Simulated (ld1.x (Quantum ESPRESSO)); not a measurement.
# Pr: generating and testing an RRKJ potential, part 2 of 2

Task: generate the file, and judge it by its errors in other configurations, its logarithmic derivatives, its ghosts and its cutoff.

ld1.x (Quantum ESPRESSO) 7.5; PBE, scalar-relativistic. Step numbers count through all parts.

## Step 3: Configuration tests

The input, Pr.test.in:

```
 &input
   title='Pr', zed=59., rel=1, dft='PBE', iswitch=2,
   config='[Xe] 4f3 5d0 6s2 6p0'
 /
 &test
   file_pseudo='Pr.UPF', nconf=8,
   configts(1)='4f3 5s2 5p6 5d0 6s2 6p0',
   configts(2)='4f3 5s2 5p6 5d0 6s1 6p0',
   configts(3)='4f3 5s2 5p6 5d0 6s0 6p0',
   configts(4)='4f2 5s2 5p6 5d0 6s0 6p0',
   configts(5)='4f3 5s2 5p6 5d0 6s1 6p1',
   configts(6)='4f4 5s2 5p6 5d0 6s0 6p0',
   configts(7)='4f3 5s2 5p6 5d0 6s1.5 6p0',
   configts(8)='4f2 5s2 5p6 5d1 6s2 6p0'
 /
```

Run with:

```
$ ld1.x < Pr.test.in > Pr.test.out
```

Pr.test.out, the pseudopotential blocks, each with the warnings that came before it:

```text
     ---------------------- Testing the pseudopotential ----------------------

     Pr
     scalar relativistic calculation

     atomic number is 59.00   valence charge is 13.00
     dft =PBE   lsd =0 sic =0 latt =0  beta=0.20 tr2=1.0E-14
     mesh =1255 r(mesh) =  99.23220 xmin = -7.00 dx = 0.01250

     n l     nl             e AE (Ry)        e PS (Ry)    De AE-PS (Ry)
     4 3     4F   1( 3.00)       -0.09188       -0.09188       -0.00000
     1 0     5S   1( 2.00)       -2.86836       -2.86837        0.00002
     2 1     5P   1( 6.00)       -1.57816       -1.57816       -0.00000
     3 2     5D   1( 0.00)       -0.14869       -0.14869       -0.00000
     2 0     6S   1( 2.00)       -0.25442       -0.25867        0.00425
     3 1     6P   1( 0.00)       -0.09148       -0.09297        0.00149

     eps = 1.0E-15  iter = 17

     Etot =  -18474.668431 Ry,   -9237.334216 Ha, -251360.669225 eV
     Etotps =  -120.874493 Ry,     -60.437246 Ha,   -1644.581255 eV

     Ekin =      68.869298 Ry,      34.434649 Ha,     937.014527 eV
     Encl =    -182.096844 Ry,     -91.048422 Ha,   -2477.553771 eV
     Ehrt =      81.871916 Ry,      40.935958 Ha,    1113.924170 eV
     Ecxc =     -41.665876 Ry,     -20.832938 Ha,    -566.893121 eV
     (Ecc =     -25.317006 Ry,     -12.658503 Ha,    -344.455411 eV)
     Epseu=     -47.852987 Ry,     -23.926494 Ha,    -651.073061 eV

     ---------------------- End of pseudopotential test ----------------------

     ---------------------- Testing the pseudopotential ----------------------

     Pr
     [...]
     n l     nl             e AE (Ry)        e PS (Ry)    De AE-PS (Ry)
     4 3     4F   1( 3.00)       -0.51664       -0.52861        0.01197  !
     1 0     5S   1( 2.00)       -3.29890       -3.30980        0.01090  !
     2 1     5P   1( 6.00)       -2.00786       -2.01814        0.01027  !
     3 2     5D   1( 0.00)       -0.53977       -0.55396        0.01419  !
     2 0     6S   1( 1.00)       -0.59394       -0.62196        0.02802  !
     3 1     6P   1( 0.00)       -0.38207       -0.41045        0.02838  !

     eps = 9.7E-15  iter = 18

     Etot =  -18474.247966 Ry,   -9237.123983 Ha, -251354.948499 eV
     Etotps =  -120.438475 Ry,     -60.219238 Ha,   -1638.648937 eV
     dEtot_ae =       0.420466 Ry
     dEtot_ps =       0.436017 Ry,   Delta E=      -0.015552 Ry

     [...]
     ---------------------- End of pseudopotential test ----------------------

     ---------------------- Testing the pseudopotential ----------------------

     Pr
     [...]
     n l     nl             e AE (Ry)        e PS (Ry)    De AE-PS (Ry)
     4 3     4F   1( 3.00)       -1.01718       -1.03798        0.02080  !
     1 0     5S   1( 2.00)       -3.80489       -3.82277        0.01788  !
     2 1     5P   1( 6.00)       -2.50940       -2.52697        0.01757  !
     3 2     5D   1( 0.00)       -0.99255       -1.01929        0.02675  !
     2 0     6S   1( 0.00)       -0.96939       -1.02683        0.05743  !
     3 1     6P   1( 0.00)       -0.69991       -0.77474        0.07483  !

     eps = 2.1E-16  iter = 12

     Etot =  -18473.466989 Ry,   -9236.733495 Ha, -251344.322773 eV
     Etotps =  -119.616835 Ry,     -59.808417 Ha,   -1627.469943 eV
     dEtot_ae =       1.201442 Ry
     dEtot_ps =       1.257658 Ry,   Delta E=      -0.056216 Ry

     [...]
     ---------------------- End of pseudopotential test ----------------------

     ---------------------- Testing the pseudopotential ----------------------

     Pr
     [...]
     n l     nl             e AE (Ry)        e PS (Ry)    De AE-PS (Ry)
     4 3     4F   1( 2.00)       -2.18949       -2.20022        0.01073  !
     1 0     5S   1( 2.00)       -4.82032       -4.83017        0.00985  !
     2 1     5P   1( 6.00)       -3.45554       -3.47631        0.02078  !
     3 2     5D   1( 0.00)       -1.75753       -1.76801        0.01048  !
     2 0     6S   1( 0.00)       -1.54450       -1.61187        0.06737  !
     3 1     6P   1( 0.00)       -1.19746       -1.28705        0.08959  !

     eps = 8.8E-15  iter = 13

     Etot =  -18471.881003 Ry,   -9235.940502 Ha, -251322.744337 eV
     Etotps =  -118.017129 Ry,     -59.008565 Ha,   -1605.704845 eV
     dEtot_ae =       2.787428 Ry
     dEtot_ps =       2.857363 Ry,   Delta E=      -0.069936 Ry

     [...]
     ---------------------- End of pseudopotential test ----------------------

     ---------------------- Testing the pseudopotential ----------------------

     Pr
     [...]
     n l     nl             e AE (Ry)        e PS (Ry)    De AE-PS (Ry)
     4 3     4F   1( 3.00)       -0.17491       -0.17137       -0.00354
     1 0     5S   1( 2.00)       -2.95539       -2.95135       -0.00404
     2 1     5P   1( 6.00)       -1.66426       -1.66013       -0.00413
     3 2     5D   1( 0.00)       -0.21375       -0.21211       -0.00164
     2 0     6S   1( 1.00)       -0.30130       -0.30520        0.00390
     3 1     6P   1( 1.00)       -0.13062       -0.12792       -0.00270

     eps = 3.0E-16  iter = 20

     Etot =  -18474.501638 Ry,   -9237.250819 Ha, -251358.399882 eV
     Etotps =  -120.702909 Ry,     -60.351455 Ha,   -1642.246744 eV
     dEtot_ae =       0.166794 Ry
     dEtot_ps =       0.171583 Ry,   Delta E=      -0.004790 Ry

     [...]
     ---------------------- End of pseudopotential test ----------------------

     Warning: n=2, l=1 expected 0 nodes, found 1
     ---------------------- Testing the pseudopotential ----------------------

     Pr
     [...]
     n l     nl             e AE (Ry)        e PS (Ry)    De AE-PS (Ry)
     4 3     4F   1( 4.00)       -0.20401       -0.23184        0.02783  !
     1 0     5S   1( 2.00)       -3.03747       -3.06401        0.02654  !
     2 1     5P   1( 6.00)       -1.78290       -1.80355        0.02065  !
     3 2     5D   1( 0.00)       -0.41564       -0.44617        0.03053  !
     2 0     6S   1( 0.00)       -0.51868       -0.55916        0.04048  !
     3 1     6P   1( 0.00)       -0.33130       -0.37151        0.04022  !

     eps = 5.8E-15  iter = 17

     Etot =  -18474.032622 Ry,   -9237.016311 Ha, -251352.018599 eV
     Etotps =  -120.206425 Ry,     -60.103212 Ha,   -1635.491726 eV
     dEtot_ae =       0.635809 Ry
     dEtot_ps =       0.668068 Ry,   Delta E=      -0.032259 Ry

     [...]
     ---------------------- End of pseudopotential test ----------------------

     ---------------------- Testing the pseudopotential ----------------------

     Pr
     [...]
     n l     nl             e AE (Ry)        e PS (Ry)    De AE-PS (Ry)
     4 3     4F   1( 3.00)       -0.29370       -0.29971        0.00600  !
     1 0     5S   1( 2.00)       -3.07305       -3.07864        0.00559  !
     2 1     5P   1( 6.00)       -1.78280       -1.78802        0.00522  !
     3 2     5D   1( 0.00)       -0.33551       -0.34241        0.00691  !
     2 0     6S   1( 1.50)       -0.41889       -0.43388        0.01499  !
     3 1     6P   1( 0.00)       -0.23117       -0.24434        0.01316  !

     eps = 8.1E-15  iter = 17

     Etot =  -18474.500675 Ry,   -9237.250337 Ha, -251358.386778 eV
     Etotps =  -120.701961 Ry,     -60.350980 Ha,   -1642.233836 eV
     dEtot_ae =       0.167757 Ry
     dEtot_ps =       0.172532 Ry,   Delta E=      -0.004775 Ry

     [...]
     ---------------------- End of pseudopotential test ----------------------

     ---------------------- Testing the pseudopotential ----------------------

     Pr
     [...]
     n l     nl             e AE (Ry)        e PS (Ry)    De AE-PS (Ry)
     4 3     4F   1( 2.00)       -0.45685       -0.45988        0.00304
     1 0     5S   1( 2.00)       -3.09928       -3.09759       -0.00169
     2 1     5P   1( 6.00)       -1.76194       -1.76871        0.00677  !
     3 2     5D   1( 1.00)       -0.22049       -0.21198       -0.00851  !
     2 0     6S   1( 2.00)       -0.27981       -0.28460        0.00479
     3 1     6P   1( 0.00)       -0.09884       -0.10168        0.00285

     eps = 8.1E-15  iter = 15

     Etot =  -18474.584738 Ry,   -9237.292369 Ha, -251359.530519 eV
     Etotps =  -120.788238 Ry,     -60.394119 Ha,   -1643.407705 eV
     dEtot_ae =       0.083693 Ry
     dEtot_ps =       0.086254 Ry,   Delta E=      -0.002561 Ry

     [...]
     ---------------------- End of pseudopotential test ----------------------
```

Energies count from the reference configuration 4f3 5s2 5p6 5d0 6s2 6p0; the error is all-electron less pseudo. A star marks tests that logged a warning.

| valence configuration | charge | ΔE all-electron (eV) | error AE − PS (meV) |
| --- | --- | --- | --- |
| 4f3 5s2 5p6 5d0 6s1 6p0 | +1 | 5.721 | -212 |
| 4f3 5s2 5p6 5d0 6s0 6p0 | +2 | 16.346 | -765 |
| 4f2 5s2 5p6 5d0 6s0 6p0 | +3 | 37.925 | -952 |
| 4f3 5s2 5p6 5d0 6s1 6p1 | 0 | 2.269 | -65 |
| 4f4 5s2 5p6 5d0 6s0 6p0 * | +1 | 8.651 | -439 |
| 4f3 5s2 5p6 5d0 6s1.5 6p0 | +0.5 | 2.282 | -65 |
| 4f2 5s2 5p6 5d1 6s2 6p0 | 0 | 1.139 | -35 |

## Step 4: Logarithmic derivatives

Taken from the files of the generation run. The phase is arctan(r·u′/u) with u = r·R, unwrapped, with energies in Ry. A pole is an energy at which the radial function vanishes at the test radius. The pseudo phase is shifted by a multiple of π to meet the all-electron one at the reference energy. Levels narrower than the energy grid can be missing from the poles. The last column is the largest difference on the grid between −1 and +1 Ry.

| channel | radius (bohr) | reference (Ry) | poles AE | poles PS | window around the reference with phases within 0.05 rad (Ry) | largest difference near zero (rad) |
| --- | --- | --- | --- | --- | --- | --- |
| s | 3.29 | -2.87 | -2.83, 1.95 | -2.83, 1.82 | below -0.2 | 0.074 |
| p | 3.29 | -1.58 | -1.46, 3.01 | -1.46, 2.84 | below 0.4 | 0.147 |
| d | 3.29 | -0.15 | 0.48, 4.92 | 0.47, 4.85 | below 2.2 | 0.001 |
| f | 3.29 | -0.09 | -0.05, 2.81 | -0.05, 2.94 | below 1.1 | 0.027 |

Phases (rad) along the scan:

```csv
E (Ry),p AE,p PS,d AE,d PS
-5.00,1.425,1.425,1.433,1.433
-4.48,1.415,1.415,1.424,1.424
-3.96,1.403,1.403,1.414,1.414
-3.44,1.386,1.386,1.402,1.402
-2.92,1.362,1.361,1.386,1.386
-2.40,1.317,1.317,1.365,1.365
-1.88,1.130,1.129,1.333,1.332
-1.36,-1.649,-1.650,1.277,1.277
-0.84,-1.799,-1.801,1.148,1.147
-0.32,-1.914,-1.920,0.353,0.352
0.20,-2.152,-2.176,-1.413,-1.413
0.72,-3.067,-3.214,-1.651,-1.651
1.24,-4.219,-4.280,-1.786,-1.788
1.76,-4.512,-4.540,-1.999,-2.006
2.28,-4.626,-4.645,-2.830,-2.885
2.80,-4.692,-4.708,-4.190,-4.214
3.32,-4.740,-4.758,-4.495,-4.505
3.84,-4.784,-4.806,-4.606,-4.612
4.36,-4.835,-4.866,-4.667,-4.672
4.88,-4.911,-4.966,-4.710,-4.715
```

## Step 5: Plane-wave convergence, by spherical Bessel functions

This step uses the generator's waves and projectors in a separate script. Basis: spherical Bessel functions vanishing at 20 bohr, q² up to the cutoff; potential fixed at the reference.

All-electron valence levels (Ry): 5p -1.5782, 6p -0.0915, 5d -0.1487, 4f -0.0919, 5s -2.8684, 6s -0.2544. The lowest levels of each channel (Ry) by cutoff; the last column sums, over occupied levels, occupation times the distance from the level at 400 Ry. A positive value at high cutoff is not a bound level.

```csv
cutoff (Ry),p #1,p #2,d #1,f #1,s #1,s #2,Σ f·Δε (mRy)
8,-1.5434,-0.0901,-0.1351,0.0877,-2.5186,-0.2188,1526.7
15,-1.5782,-0.0923,-0.1467,0.0877,-2.7919,-0.2478,713.7
21,-1.5782,-0.0926,-0.1475,0.0877,-2.8432,-0.2562,594.3
35,-1.5782,-0.0929,-0.1487,0.0877,-2.8531,-0.2571,572.7
50,-1.5782,-0.0929,-0.1487,0.0877,-2.8669,-0.2585,542.1
60,-1.5782,-0.0929,-0.1487,0.0876,-2.8673,-0.2586,541.0
90,-1.5782,-0.0929,-0.1487,0.0653,-2.8683,-0.2586,472.2
120,-1.5782,-0.0929,-0.1487,-0.0897,-2.8683,-0.2587,6.9
160,-1.5782,-0.0929,-0.1487,-0.0915,-2.8684,-0.2587,1.4
180,-1.5782,-0.0929,-0.1487,-0.0918,-2.8684,-0.2587,0.4
230,-1.5782,-0.0929,-0.1487,-0.0919,-2.8684,-0.2587,0.1
400,-1.5782,-0.0929,-0.1487,-0.0920,-2.8684,-0.2587,0.0
```

The sum stays within 10 mRy from 120 Ry and within 1 mRy from 180 Ry. The sum leaves out empty levels, which can need more. Ghost test: no level below the all-electron spectrum of its channel (p, d, f, s tested).

## Step 6: What came out

The summary covers parts 1 to 2.

| quantity | value |
| --- | --- |
| cutoffs for 10 and 1 mRy, occupied levels | 120 Ry and 180 Ry |
| bound ghosts | none found |
| largest miss of a reference level | 58 meV (6s) |
| largest test error (AE − PS) | -952 meV, for 4f2 5s2 5p6 5d0 6s0 6p0 |
| largest phase difference near zero energy, channels read | 0.147 rad |

What this shows: Already in the reference configuration the 6s level is off by 58 meV; it has no partial wave or projector of its own. By total energies transferability is poor: the largest error is 952 meV on 37.9 eV, for 4f2 5s2 5p6 5d0 6s0 6p0. By its cutoff, 120 Ry for the looser tolerance, it is hard. The slowest occupied level is 4f: taken alone it needs 160 Ry to come within 1 mRy, against 70 Ry for 5s. It is free of bound ghosts as far as tested. Near zero energy the largest phase difference among the channels read is 0.15 rad, in the p channel. These are tests on the free atom; a crystal test is still owed.

The calculation behind this took 2.5 s (wall time) on one thread of Intel Xeon 6975P-C. The machine was shared with other jobs.
